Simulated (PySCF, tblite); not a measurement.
# C4H8F3Ge radical: geometry, infrared bands and EPR parameters

What infrared bands and EPR parameters should C4H8F3Ge radical (`C[CH][CH2][GeH2][C](F)(F)F`) show?

The runs use tblite 0.8.0 and PySCF 2.14.0, with density-fitted response routines of our own; the level of theory stands in each step. All values are computed, except where a source is named. Atoms count from 0, in the outputs and in this text.

### 1 The molecule as given

16 atoms, charge 0, multiplicity 2; geometry from: force field or distance geometry start.

Bonds of the start (Å): C0–C1 1.53, C1–C2 1.50, C2–Ge3 1.95, Ge3–C4 1.96, C4–F5 1.38, C4–F6 1.37, C4–F7 1.37, C0–H8 1.11, C0–H9 1.11, C0–H10 1.10, C1–H11 1.12, C2–H12 1.12, C2–H13 1.11, Ge3–H14 1.54, Ge3–H15 1.56.

### 2 Relaxing the molecule with GFN2-xTB

The job: settings as JSON, then the geometry in Å.

```
{"job": {"kind": "relax", "xc": "GFN2-xTB", "basis": "xTB"}, "charge": 0, "multiplicity": 2}
C      2.499900     0.749800     0.139200
C      1.208300    -0.059200     0.274300
C      0.261300     0.185400    -0.869200
Ge    -1.408300    -0.777400    -0.584000
C     -2.276900    -0.135100     1.046200
F     -2.508900     1.223500     0.920200
F     -1.461900    -0.369300     2.125900
F     -3.473000    -0.784800     1.214100
H      3.028500     0.472400    -0.793600
H      2.248200     1.835800     0.127800
H      3.152500     0.547900     1.004000
H      1.460900    -1.148100     0.345300
H      0.011000     1.273100    -0.933600
H      0.708400    -0.152500    -1.830800
H     -2.353300    -0.557000    -1.783900
H     -1.104300    -2.295700    -0.413500
```

Run with:

```sh
$ OMP_NUM_THREADS=1 python probes_run.py task.json out
```

One launch serves the whole session: the jobs run in the order shown.

The log of the run:

```text
step      E/eV     max force
  0    -780.07490    2.663
  1    -780.32179    1.593
  2    -780.47575    0.758
  3    -780.50121    0.384
  4    -780.51956    0.412
  5    -780.53417    0.487
  6    -780.55934    0.583
  7    -780.58107    0.419
  8    -780.59956    0.399
  9    -780.61085    0.256
 10    -780.61681    0.180
 11    -780.62039    0.163
 12    -780.62305    0.117
 13    -780.62479    0.097
 14    -780.62611    0.088
 15    -780.62743    0.092
 16    -780.62871    0.106
 17    -780.62974    0.102
 18    -780.63051    0.073
 19    -780.63113    0.066
 20    -780.63170    0.067
 21    -780.63219    0.048
 22    -780.63262    0.053
 23    -780.63306    0.054
 24    -780.63357    0.071
 25    -780.63421    0.072
 26    -780.63504    0.109
 27    -780.63609    0.120
 28    -780.63714    0.088
 29    -780.63793    0.064
 30    -780.63860    0.058
 31    -780.63956    0.119
 32    -780.64111    0.178
 33    -780.64325    0.192
 34    -780.64528    0.122
 35    -780.64717    0.106
 36    -780.64956    0.139
 37    -780.65267    0.243
 38    -780.65713    0.277
 39    -780.66177    0.188
 40    -780.66547    0.153
 41    -780.66616    0.243
 42    -780.67043    0.218
 43    -780.67281    0.132
 44    -780.67767    0.138
 45    -780.68056    0.253
 46    -780.68371    0.135
 47    -780.68721    0.147
 48    -780.69084    0.122
 49    -780.69566    0.181
 50    -780.70165    0.224
 51    -780.70660    0.190
 52    -780.71317    0.164
 53    -780.71724    0.373
 54    -780.72690    0.265
 55    -780.73733    0.167
 56    -780.74256    0.153
 57    -780.74466    0.187
 58    -780.74746    0.209
 59    -780.75141    0.185
 60    -780.75594    0.176
 61    -780.75888    0.134
 62    -780.76171    0.124
 63    -780.76406    0.131
 64    -780.76704    0.131
 65    -780.77129    0.135
 66    -780.77350    0.154
 67    -780.77520    0.098
 68    -780.77670    0.115
 69    -780.77872    0.106
 70    -780.78129    0.141
 71    -780.78388    0.122
 72    -780.78666    0.128
 73    -780.78926    0.144
 74    -780.79131    0.130
 75    -780.79230    0.077
 76    -780.79295    0.086
 77    -780.79357    0.082
 78    -780.79456    0.087
 79    -780.79554    0.089
 80    -780.79650    0.071
 81    -780.79720    0.068
 82    -780.79790    0.066
 83    -780.79902    0.095
 84    -780.80080    0.118
 85    -780.80313    0.141
 86    -780.80527    0.115
 87    -780.80681    0.105
 88    -780.80794    0.078
 89    -780.80902    0.100
 90    -780.81020    0.101
 91    -780.81138    0.086
 92    -780.81242    0.088
 93    -780.81333    0.073
 94    -780.81411    0.070
 95    -780.81458    0.045
 96    -780.81479    0.023
 97    -780.81491    0.026
 98    -780.81502    0.033
 99    -780.81518    0.038
100    -780.81544    0.048
101    -780.81587    0.069
102    -780.81652    0.076
103    -780.81733    0.063
104    -780.81800    0.047
105    -780.81836    0.029
106    -780.81851    0.025
107    -780.81863    0.023
108    -780.81874    0.028
109    -780.81887    0.031
110    -780.81899    0.029
111    -780.81907    0.024
112    -780.81913    0.019
113    -780.81917    0.016
114    -780.81922    0.024
115    -780.81927    0.024
116    -780.81934    0.027
117    -780.81943    0.031
118    -780.81955    0.032
119    -780.81971    0.035
120    -780.81990    0.036
121    -780.82007    0.037
122    -780.82024    0.039
123    -780.82047    0.038
124    -780.82075    0.044
125    -780.82101    0.042
126    -780.82119    0.029
127    -780.82129    0.029
128    -780.82137    0.030
129    -780.82146    0.032
130    -780.82155    0.022
131    -780.82164    0.025
132    -780.82174    0.036
133    -780.82188    0.043
134    -780.82210    0.046
135    -780.82227    0.025
136    -780.82236    0.019
137    -780.82244    0.021
138    -780.82250    0.018
139    -780.82255    0.013
140    -780.82257    0.009
```

Relaxation path: (not every step is listed)

| step | energy from step 0 (eV) | largest force (eV/Å) |
| --- | --- | --- |
| 0 | 0.0000 | 2.6633 |
| 1 | -0.2469 | 1.5934 |
| 2 | -0.4008 | 0.7583 |
| 3 | -0.4263 | 0.3840 |
| 4 | -0.4447 | 0.4119 |
| 5 | -0.4593 | 0.4869 |
| 6 | -0.4844 | 0.5835 |
| 7 | -0.5062 | 0.4191 |
| 8 | -0.5247 | 0.3990 |
| 20 | -0.5568 | 0.0671 |
| 32 | -0.5662 | 0.1779 |
| 44 | -0.6028 | 0.1384 |
| 56 | -0.6677 | 0.1532 |
| 68 | -0.7018 | 0.1148 |
| 80 | -0.7216 | 0.0713 |
| 92 | -0.7375 | 0.0876 |
| 104 | -0.7431 | 0.0466 |
| 116 | -0.7444 | 0.0266 |
| 128 | -0.7465 | 0.0300 |
| 135 | -0.7474 | 0.0245 |
| 136 | -0.7475 | 0.0193 |
| 137 | -0.7475 | 0.0206 |
| 138 | -0.7476 | 0.0183 |
| 139 | -0.7477 | 0.0126 |
| 140 | -0.7477 | 0.0090 |

Distances of close pairs at the start and the end, largest changes first:

```
   bond  before (Å)  after (Å)  change (Å)
 C2–Ge3       1.948      2.100      +0.152
  C1–C2       1.505      1.438      -0.066
 Ge3–C4       1.956      2.018      +0.063
  C0–C1       1.530      1.478      -0.052
Ge3–H15       1.558      1.511      -0.046
 C1–H11       1.120      1.078      -0.042
  C4–F5       1.384      1.349      -0.035
 C2–H12       1.118      1.090      -0.028
```

The final coordinates are the input of the step that follows.

### 3 Harmonic vibrations with GFN2-xTB

The job: settings as JSON, then the geometry in Å.

```
{"job": {"kind": "ir", "xc": "GFN2-xTB", "basis": "xTB"}, "charge": 0, "multiplicity": 2}
C      1.834752     0.717165     0.567000
C      1.505846    -0.213760    -0.533020
C      0.410172     0.006433    -1.438649
Ge    -1.357991    -0.841938    -0.686699
C     -1.695129     0.082974     1.075426
F     -1.521114     1.419611     1.018778
F     -0.886593    -0.357735     2.058528
F     -2.955375    -0.111732     1.509372
H      2.883390     1.021201     0.511845
H      1.209170     1.606420     0.532069
H      1.705842     0.237716     1.542192
H      2.071564    -1.128840    -0.606142
H      0.157601     1.060123    -1.557755
H      0.550480    -0.464997    -2.408961
H     -2.725654    -0.748743    -1.360585
H     -1.194561    -2.274955    -0.234811
```

The log of the run:

```text
mode    cm-1     km/mol
  1      34.7      0.16
  2      39.1      0.31
  3      68.3      0.02
  4     115.6      0.05
  5     116.5      1.88
  6     145.0      3.59
  7     168.0      2.89
  8     197.7     19.13
  9     215.3     27.76
 10     292.5     39.43
 11     403.0     19.28
 12     419.8     31.40
 13     450.0      4.70
 14     455.6     15.24
 15     535.7    106.15
 16     601.2     38.19
 17     614.0    213.24
 18     636.0      3.92
 19     777.5    239.40
 20     796.7     47.80
 21     932.1      9.28
 22     985.2      2.59
 23    1013.9    190.40
 24    1019.4     51.98
 25    1020.6    166.99
 26    1091.4     19.30
 27    1105.4     89.62
 28    1184.4      0.41
 29    1196.5      0.49
 30    1340.3     12.59
 31    1397.7     14.92
 32    1427.2      1.67
 33    1455.7      6.48
 34    1482.3     12.77
 35    1769.2    454.11
 36    1946.8    477.04
 37    2928.2     13.74
 38    2956.4      9.10
 39    2962.4     26.58
 40    2980.9     14.45
 41    3035.4     16.43
 42    3091.4     36.79
```

Which atoms move in the most intense modes:

| cm⁻¹ | km/mol | atoms |
| --- | --- | --- |
| 536 | 106.2 | H11 53 %, C1 19 %, H14 11 % |
| 614 | 213.2 | H15 60 %, H14 15 % |
| 778 | 239.4 | H15 45 %, H14 38 % |
| 1014 | 190.4 | C4 65 %, F5 16 % |
| 1021 | 167.0 | C4 49 %, F6 12 % |
| 1105 | 89.6 | C4 58 % |
| 1769 | 454.1 | H14 90 % |
| 1947 | 477.0 | H15 90 % |

### 4 EPR parameters: B3LYP/def2-TZVP-core+pcH-1

The job, as its differences from that of step 3:

```diff
@@ -1,2 +1,2 @@
-{"job": {"kind": "ir", "xc": "GFN2-xTB", "basis": "xTB"}, "charge": 0, "multiplicity": 2}
+{"job": {"kind": "epr", "basis": "pcH-1"}, "charge": 0, "multiplicity": 2}
 C      1.834752     0.717165     0.567000
```

Level: UKS B3LYP, def2-TZVP-core on Ge, pcH-1 on C F H, non-relativistic, mean-field spin-orbit, GIAO.

The log of the run:

```text
UKS, coarse grid
  cycle   1  E = -2533.59139325  |g| = 1.47e+00
  cycle   2  E = -2533.31219630  |g| = 1.39e+00
  cycle   3  E = -2533.74895265  |g| = 4.23e-01
  cycle   4  E = -2533.80375890  |g| = 8.91e-02
  cycle   5  E = -2533.80574411  |g| = 1.79e-02
  cycle   6  E = -2533.80582434  |g| = 5.48e-03
  cycle   7  E = -2533.80583750  |g| = 2.15e-03
  cycle   8  E = -2533.80584055  |g| = 8.82e-04
UKS, final grid
  cycle   1  E = -2533.80585796  |g| = 1.14e-03
  cycle   2  E = -2533.80585751  |g| = 1.78e-03
  cycle   3  E = -2533.80585837  |g| = 1.13e-04
  cycle   4  E = -2533.80585837  |g| = 5.92e-05
  cycle   5  E = -2533.80585838  |g| = 2.54e-05
E = -2533.80585838 Eh   <S^2> = 0.7558 (exact 0.7500)
g shifts (ppm)      1          2          3
  rmc          -155       -155       -155
  gc             28         12         25
  oz_so       -1440        192       2224
  total       -1568         49       2094
hyperfine (MHz)  atom isotope    a_iso     a_fc   dipolar eigenvalues
    0   13C     -30.59     -30.60     -2.45      0.65      1.81
    1   13C      81.99      82.16    -73.99    -72.83    146.81
    2   13C     -33.92     -33.93     -6.76      0.80      5.97
    3  73Ge    -122.45    -123.36    -14.39      6.49      7.91
    4   13C       0.72       0.74     -0.57      0.17      0.41
    5   19F      -1.69      -1.66     -1.48     -0.66      2.14
    6   19F       3.03       3.13     -4.32     -0.88      5.20
    7   19F      24.08      24.18     -6.73     -5.88     12.61
    8    1H      96.41      96.41     -4.85     -3.66      8.51
    9    1H       2.68       2.67     -4.06     -3.32      7.39
   10    1H     112.11     112.11     -4.84     -2.94      7.79
   11    1H     -56.61     -56.62    -34.58     -0.40     34.98
   12    1H      37.74      37.73     -3.48     -3.29      6.77
   13    1H      51.13      51.12     -3.72     -3.39      7.11
   14    1H      66.46      66.44     -2.02      0.11      1.92
   15    1H       0.50       0.49     -2.63     -0.91      3.54
```

It took 3 min on 1 thread of AMD EPYC 7B13, shared host; peak memory 1.5 GiB.

Principal g values 2.00075, 2.00237, 2.00441; g(iso) = 2.00251, against 2.00232 for a free electron.

Hyperfine couplings; where a row names several nuclei, a(iso) is their mean (it holds for fast rotation or exchange) and the dipolar term the largest among them:

```
     nuclei  isotope  a(iso) (MHz)  a(iso) (G, at g = 2.0023)  largest dipolar term (MHz)
        Ge3     73Ge        -122.5                      -43.7                       -14.4
         C1      13C          82.0                       29.3                       146.8
H8, H9, H10       1H          70.4                       25.1                         8.5
        H11       1H         -56.6                      -20.2                        35.0
   H12, H13       1H          44.4                       15.9                         7.1
         C2      13C         -33.9                      -12.1                        -6.8
   H14, H15       1H          33.5                       11.9                         3.5
         C0      13C         -30.6                      -10.9                        -2.5
 F5, F6, F7      19F           8.5                        3.0                        12.6
         C4      13C           0.7                        0.3                        -0.6
```

Mulliken spin populations:

C0 -0.08; C1 0.92; C2 -0.11; Ge3 0.15; C4 0.00; F5 0.00; F6 0.00; F7 0.00; H8 0.04; H9 0.00; H10 0.04; H11 -0.04; H12 0.01; H13 0.02; H14 0.04; H15 0.00

In first order the couplings over 0.8 MHz of 1H, 19F give 288 distinct lines over 160.2 G, if the averaged nuclei exchange fast; the same motion can average rows kept apart here too.

Orbitals, density, ELF and potential are computed afterwards from the orbital file.

ELF in a plane through or near 6 of the atoms.

Ten even steps from '0' (0.00) to '9' (1.00):
```
0000000000000000000000000000
0000000000000000000000000000
0000000000000000000000000000
0000000000000000000000000000
0000000000100002220012100000
0000000014430024430046310000
0000265348861025553388730000
0003899868871013552663841000
0005999934441001553568731000
0001688668873002799501200000
0000001167455222112300000000
0000001473258661666156310000
0000002566676673353499951000
0000001231246655222799951000
0000000000389821223588620000
0000000000599820001234200000
0000000000267500000000000000
0000000000000000000000000000
0000000000000000000000000000
0000000000000000000000000000
```
The map spans 11.2 Å across and 10.0 Å up, centred on the molecule. Atoms in the plane (x, y in Å): C0 (-1.9, 0.8), C1 (-1.5, -0.6), Ge3 (1.4, -0.9), C4 (1.7, 1.0), F7 (3.0, 1.4), H8 (-3.0, 0.8).

On the surface of density 0.002 e/bohr³ the electrostatic potential runs from -0.76 V near F7 to 1.38 V near Ge3.

The spin density lies nearest to C1 56 %; Ge3 10 %; H11 8 %.

### 5 What came out

| quantity | value |
| --- | --- |
| strongest single infrared mode (GFN2-xTB) | 1947 cm⁻¹, 477 km/mol |
| zero-point energy (GFN2-xTB) | 64.9 kcal/mol |
| g(iso) (B3LYP) | 2.00251 |
| ⟨S²⟩ | 0.756 (exact 0.75) |
| largest a(iso) (averaged by class) | 73Ge on Ge3, -122.5 MHz |
| potential on the surface of density 0.002 e/bohr³, 1st and 99th percentile | -0.76 V and 1.38 V |

Relaxing lowered the energy by 0.748 eV in 140 steps; the close pair that moved most is C2–Ge3, from 1.948 to 2.100 Å. All 42 modes are real, so the xTB geometry is a minimum. The strongest single mode, at 1947 cm⁻¹, moves mainly H15. Unscaled tight-binding wavenumbers are off by several per cent, some by more. Its intensities can rank the bands wrongly. Most of the unpaired spin sits on C1 (0.92 e). The isotropic g lies 0.2 ppt above the free-electron value. The hyperfine terms hold no scalar relativity, which the heavier nuclei need. These values are for one conformer; the search (at its own cheap level) found 2 more, at 0.52, 0.92 kcal/mol, and measured spectra average over such forms.
